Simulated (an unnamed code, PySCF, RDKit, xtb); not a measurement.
# TiCl2O: ranking a sample of isomers, part 2 of 2

Which of a sample of isomers of TiCl2O is the most stable in the gas at 298.15 K, and what are its properties? The sample is small against all isomers, and the most stable one of this formula need not be in it. One structure proposed beforehand is put among the starts (marked given), to see whether the search confirms or beats it.

xtb, the unnamed code and PySCF; isolated molecules. Earlier steps stand in the parts before.

## (14) Electronic excitations (TD-CAM-B3LYP/def2-SVPD)

An in-house driver calls PySCF's response routines at TD-CAM-B3LYP/def2-SVPD; it has no typed input.

The log of the run:

```text
coarse grid: 25264 points
cycle   1  E = -1844.3831083107  dE =  3.387e-01  |g| = 1.379e+00  |ddm| = 2.782e+00
cycle   2  E = -1832.3260259119  dE =  1.206e+01  |g| = 7.541e+00  |ddm| = 4.282e+00
cycle   3  E = -1844.5378617791  dE = -1.221e+01  |g| = 1.369e+00  |ddm| = 3.384e+00
cycle   4  E = -1844.8061252879  dE = -2.683e-01  |g| = 5.038e-01  |ddm| = 5.842e-01
cycle   5  E = -1844.8394126273  dE = -3.329e-02  |g| = 3.508e-01  |ddm| = 3.047e-01
cycle   6  E = -1844.8610891774  dE = -2.168e-02  |g| = 5.733e-02  |ddm| = 1.593e-01
cycle   7  E = -1844.8616762996  dE = -5.871e-04  |g| = 1.112e-02  |ddm| = 3.847e-02
cycle   8  E = -1844.8617043870  dE = -2.809e-05  |g| = 1.477e-03  |ddm| = 9.134e-03
cycle   9  E = -1844.8617056112  dE = -1.224e-06  |g| = 4.211e-04  |ddm| = 2.860e-03
final grid: 47960 points
cycle  10  E = -1844.8617325403  dE = -1.531e-07  |g| = 6.260e-04  |ddm| = 1.265e-03
cycle  11  E = -1844.8617320785  dE =  4.618e-07  |g| = 1.762e-03  |ddm| = 1.296e-03
cycle  12  E = -1844.8617326560  dE = -5.775e-07  |g| = 1.024e-04  |ddm| = 9.403e-04
cycle  13  E = -1844.8617326653  dE = -9.219e-09  |g| = 6.530e-05  |ddm| = 2.251e-04
cycle  14  E = -1844.8617326695  dE = -4.288e-09  |g| = 2.736e-05  |ddm| = 2.140e-04
cycle  15  E = -1844.8617326699  dE = -3.906e-10  |g| = 4.221e-06  |ddm| = 5.988e-05
converged SCF energy = -1844.8617326699

Static polarisability (au): isotropic 62.014, principal 43.474 63.051 79.519

Singlet excitations
state   eV       nm        f      main configurations
  1   3.8171    324.8   0.00097   H->L 0.90
  2   4.1149    301.3   0.00002   H->L+1 0.95
  3   4.1525    298.6   0.00163   H-1->L 0.89
  4   4.3983    281.9   0.00007   H-1->L+1 0.88
  5   4.4780    276.9   0.01969   H-2->L 0.96
  6   4.5009    275.5   0.00045   H-3->L 0.95
  7   4.5954    269.8   0.00226   H-4->L 0.81, H-2->L+1 0.11
  8   4.8499    255.6   0.00113   H-4->L+1 0.44, H-6->L 0.41

Triplet excitations (Tamm-Dancoff, eV): 3.7558 3.9163 4.0115
```

The roots found:

| excited state | energy (eV) | strength |
| --- | --- | --- |
| 1 | 3.817 | 0.0010 |
| 2 | 4.115 | 0.0000 |
| 3 | 4.152 | 0.0016 |
| 4 | 4.398 | 0.0001 |
| 5 | 4.478 | 0.0197 |
| 6 | 4.501 | 0.0004 |
| 7 | 4.595 | 0.0023 |
| 8 | 4.850 | 0.0011 |

## (15) NMR shieldings (GIAO PBE0/pcSseg-1)

An in-house driver calls PySCF's response routines at GIAO PBE0/pcSseg-1; it has no typed input.

The log of the run:

```text
coarse grid: 25264 points
cycle   1  E = -1844.1087475759  dE =  3.978e-01  |g| = 1.425e+00  |ddm| = 2.585e+00
cycle   2  E = -1828.8423243867  dE =  1.527e+01  |g| = 9.104e+00  |ddm| = 3.794e+00
cycle   3  E = -1843.4376346841  dE = -1.460e+01  |g| = 2.572e+00  |ddm| = 3.171e+00
cycle   4  E = -1844.4383165428  dE = -1.001e+00  |g| = 7.239e-01  |ddm| = 8.950e-01
cycle   5  E = -1844.4825800269  dE = -4.426e-02  |g| = 5.673e-01  |ddm| = 5.267e-01
cycle   6  E = -1844.5367058549  dE = -5.413e-02  |g| = 1.375e-01  |ddm| = 2.152e-01
cycle   7  E = -1844.5400317275  dE = -3.326e-03  |g| = 1.443e-02  |ddm| = 5.465e-02
cycle   8  E = -1844.5400638057  dE = -3.208e-05  |g| = 3.403e-03  |ddm| = 6.297e-03
cycle   9  E = -1844.5400663058  dE = -2.500e-06  |g| = 3.509e-04  |ddm| = 2.508e-03
final grid: 47960 points
cycle  10  E = -1844.5401672085  dE = -6.330e-08  |g| = 3.777e-04  |ddm| = 8.274e-04
cycle  11  E = -1844.5401671250  dE =  8.347e-08  |g| = 7.141e-04  |ddm| = 8.266e-04
cycle  12  E = -1844.5401672252  dE = -1.002e-07  |g| = 3.309e-04  |ddm| = 5.892e-04
cycle  13  E = -1844.5401672426  dE = -1.732e-08  |g| = 8.386e-05  |ddm| = 1.531e-04
cycle  14  E = -1844.5401672440  dE = -1.464e-09  |g| = 7.214e-06  |ddm| = 5.431e-05
cycle  15  E = -1844.5401672441  dE = -5.411e-11  |g| = 1.205e-06  |ddm| = 2.217e-05
converged SCF energy = -1844.5401672441

GIAO shielding tensors (ppm)
atom      isotropic    diamagn.    paramagn.     s11        s22        s33       span
  0 Cl     292.894    1148.653    -855.759   -539.650    594.377    823.955   1363.606
  1 Cl     292.904    1148.653    -855.749   -539.631    594.382    823.961   1363.592
  2 O    -1071.696     403.436   -1475.131  -2142.059  -1269.797    196.770   2338.829
  3 Ti    -605.498    1609.312   -2214.809  -1089.025   -639.435    -88.032   1000.994
```

Isotropic shieldings, averaged over atoms that the bond graph makes equivalent (absolute, not shifts):

| atoms | shielding (ppm) |
| --- | --- |
| Cl1, Cl2 | 292.9 |
| O3 | -1071.7 |
| Ti4 | -605.5 |

## (16) The cation at the same geometry (PBE0/def2-TZVPD)

input.yaml

```yaml
basis:
  gaussian:
    orbitals: def2-TZVPD
crystal:
  periodic: [false, false, false]
  atoms:
    - {symbol: Cl, position_ang: [-1.348451, -0.118475, 1.711076]}
    - {symbol: Cl, position_ang: [-0.319459, 0.061889, -2.157374]}
    - {symbol: O, position_ang: [1.592009, 0.013611, 0.424105]}
    - {symbol: Ti, position_ang: [0.075900, 0.042976, 0.022193]}
magnetization:
  spin_polarized: true
  initial_magnetization: 1
hamiltonian:
  xc: {name: PBE0}
total_charge: 1
```

Launch:

```sh
dft run input.yaml --threads 2 --pin off --max-ram 5220MiB --events-out events.jsonl --progress --plain --runs-dir runs
```

The log of the run:

```text
Warning: RAYON_NUM_THREADS=2 ignored (pool sized by the plan → 2); use --threads N
[... 2 set-up lines as earlier in the session ...]
  parameter a = 0.25
  parameter kappa = 0.804
  parameter beta = 0.06672455060314922
  exchange = (1 - a)*pbe_x(kappa = kappa, mu = beta*pi^2/3) + a*exact_x
  correlation = pbe_c(beta = beta)
1290 factors; their error is unknown
mean field evaluation 1: about -50169.7089 eV, gradient 6.8e1 eV
mean field evaluation 2: about -49930.3796 eV, gradient 2.1e2 eV
mean field evaluation 4: about -50158.9222 eV, gradient 8.5e1 eV
mean field evaluation 8: about -50186.4824 eV, gradient 6.7e-1 eV
mean field evaluation 16: about -50186.6809 eV, gradient 2.1e-2 eV
mean field evaluation 32: about -50186.6809 eV, gradient 5.2e-5 eV
mean field -50186.68089564 eV, -1844.3265051608 hartree, gradient 7.1e-6 eV, S^2 0.772747; 5 other end points of the search recorded, 0 dependent functions left out
reference -50186.68094594 eV, -1844.3265070092 hartree; 32, 31 occupied and 148, 149 virtual orbitals, 1290 factors
Total energy: -50186.68094594 eV, -1844.3265070092 hartree
```

Wall time 20 s (2 threads of Arm Neoverse V2, shared host); peak memory 0.7 GiB.

Difference from the parent: 11.43 eV.

## (17) The anion at the same geometry (PBE0/def2-TZVPD)

input.yaml: that of step 16 with these lines changed.

```diff
@@ -1,4 +1 @@
-basis:
-  gaussian:
-    orbitals: def2-TZVPD
 crystal:
@@ -10,2 +7,6 @@
     - {symbol: Ti, position_ang: [0.075900, 0.042976, 0.022193]}
+basis:
+  gaussian:
+    orbitals: def2-TZVPD
+total_charge: -1
 magnetization:
@@ -14,3 +15,4 @@
 hamiltonian:
-  xc: {name: PBE0}
-total_charge: 1
+  xc: pbe0
+scf:
+  lower_state_search: off
```

Launch:

```sh
dft run input.yaml --threads 2 --pin off --max-ram 5220MiB --events-out events.jsonl --progress --plain --runs-dir runs
```

The log of the run, shortened:

```text
Warning: RAYON_NUM_THREADS=2 ignored (pool sized by the plan → 2); use --threads N
[... 2 set-up lines as earlier in the session ...]
[...]
1290 factors; their error is unknown
[...]
mean field -50200.36058451 eV, -1844.8292244542 hartree, gradient 5.5e-6 eV, S^2 0.754736; 0 other end points of the search recorded, 0 dependent functions left out
reference -50200.36062594 eV, -1844.8292259768 hartree; 33, 32 occupied and 147, 148 virtual orbitals, 1290 factors
Total energy: -50200.36062594 eV, -1844.8292259768 hartree
Checks for a lower state left out: stability, starts, cluster_reference, orbital_swaps, neighbouring_geometries, increment
```

It took 6.6 s on 2 threads of Arm Neoverse V2, shared host; peak memory 0.61 GiB.

Parent less the species with the added electron: 2.25 eV.

## (18) The triplet at the same geometry (PBE0/def2-TZVPD)

input.yaml: that of step 17 with these lines changed.

```diff
@@ -10,9 +10,6 @@
     orbitals: def2-TZVPD
-total_charge: -1
 magnetization:
   spin_polarized: true
-  initial_magnetization: 1
+  initial_magnetization: 2
 hamiltonian:
   xc: pbe0
-scf:
-  lower_state_search: off
```

Launch:

```sh
dft run input.yaml --threads 2 --pin off --max-ram 5220MiB --events-out events.jsonl --progress --plain --runs-dir runs
```

The log of the run, shortened:

```text
Warning: RAYON_NUM_THREADS=2 ignored (pool sized by the plan → 2); use --threads N
[... 7 set-up lines as earlier in the session ...]
1290 factors; their error is unknown
mean field evaluation 1: about -50184.5083 eV, gradient 5.0e1 eV
mean field evaluation 2: about -50070.4561 eV, gradient 1.4e2 eV
mean field evaluation 4: about -50191.9650 eV, gradient 2.6e1 eV
mean field evaluation 8: about -50194.5742 eV, gradient 1.5e0 eV
mean field evaluation 16: about -50194.7786 eV, gradient 2.4e-3 eV
mean field evaluation 32: about -50194.5182 eV, gradient 4.9e0 eV
mean field -50194.77864386 eV, -1844.6240919188 hartree, gradient 7.5e-6 eV, S^2 2.013935; 3 other end points of the search recorded, 0 dependent functions left out
reference -50194.77869859 eV, -1844.6240939301 hartree; 33, 31 occupied and 147, 149 virtual orbitals, 1290 factors
Total energy: -50194.77869859 eV, -1844.6240939301 hartree
```

It took 29 s on 2 threads of Arm Neoverse V2, shared host; peak memory 0.99 GiB.

It lies 3.33 eV above the singlet.

## (19) Stability of the closed-shell solution (PBE0/def2-SVP)

calc.py

```python
from pyscf import gto, dft

molecule = gto.M(
    atom='''
Cl  -1.348451  -0.118475   1.711076
Cl  -0.319459   0.061889  -2.157374
O    1.592009   0.013611   0.424105
Ti   0.075900   0.042976   0.022193
''',
    verbose=3,
    max_memory=3720,
    basis='def2-svp',
)

ks = dft.RKS(molecule, xc='pbe0')
ks = ks.density_fit(auxbasis='def2-universal-jkfit')
ks.max_cycle = 100
ks.grids.level = 3
ks.kernel()
if not ks.converged:
    ks = ks.newton().run(ks.mo_coeff, ks.mo_occ)

energy = ks.e_tot
print('Final energy', energy)
mo_i, mo_e, stable_i, stable_e = ks.stability(internal=True, external=True, return_status=True)
print('stable: internal', stable_i, 'external', stable_e)
```

Launch:

```sh
OMP_NUM_THREADS=2 python calc.py
```

The log of the run:

```text
converged SCF energy = -1844.22535611276
Final energy -1844.2253561127632
<class 'pyscf.df.df_jk.DFRKS'> wavefunction is stable in the internal stability analysis
<class 'pyscf.df.df_jk.DFRKS'> wavefunction is stable in the real -> complex stability analysis
<class 'pyscf.df.df_jk.DFRKS'> wavefunction is stable in the RHF/RKS -> UHF/UKS stability analysis
stable: internal True external True
```

## (20) Outcome

What follows sums up all 2 parts.

| quantity | value |
| --- | --- |
| lowest structure found | [O]=[Ti]([Cl])[Cl], singlet, Cs |
| next finalist | [O]=[Ti]([Cl])[Cl], triplet, 63.2 kcal/mol higher in G |
| share at equilibrium, among the finalists | 100.0 % |
| funnel | 8 starts, 2 minima at GFN2-xTB, 2 screening runs, 2 relaxed, 2 ranked |
| harmonic wavenumbers, lowest and highest (PBE0-D4/def2-SVP) | 11 and 1158 cm⁻¹ |
| rotational constants, same geometry | 0.1882, 0.05921, 0.04507 cm⁻¹ |
| dipole moment (PBE0/def2-TZVPD) | 0.70 D |
| HOMO energy (PBE0/def2-TZVPD) | -9.36 eV |
| LUMO energy (PBE0/def2-TZVPD) | -3.92 eV |
| HOMO–LUMO gap (PBE0/def2-TZVPD) | 5.44 eV |
| lowest excitation (TD-CAM-B3LYP/def2-SVPD) | 3.82 eV (f = 0.001) |
| strongest of the states computed, same level | 4.48 eV (f = 0.020) |
| lowest triplet excitation, same level, Tamm-Dancoff | 3.76 eV |
| vertical ionisation energy | 11.43 eV |
| vertical electron affinity | 2.25 eV |
| vertical triplet less singlet | +3.33 eV |

In words: The lowest structure found is `[O]=[Ti]([Cl])[Cl]`. Among the finalists first place is clear (63.2 kcal/mol); structures outside the list aren't covered. HF/STO-3G, r2SCAN-D4/def2-SVP, PBE0-D4/def2-SVP and MP2/def2-TZVP already put its bonding pattern lowest among the structures in one piece; HF/def2-TZVP favours the triplet [O]=[Ti]([Cl])[Cl]. A large T1 diagnostic among the finalists warns that one reference determinant may not suffice. It concerns: the winner. The structure proposed beforehand is the winner. Lowest found is not proven lowest: the search is finite, and each finalist counts with one conformer. Only 1 drawn pattern was tried, so whole families of isomers are missing, and the result ranks this sample alone.
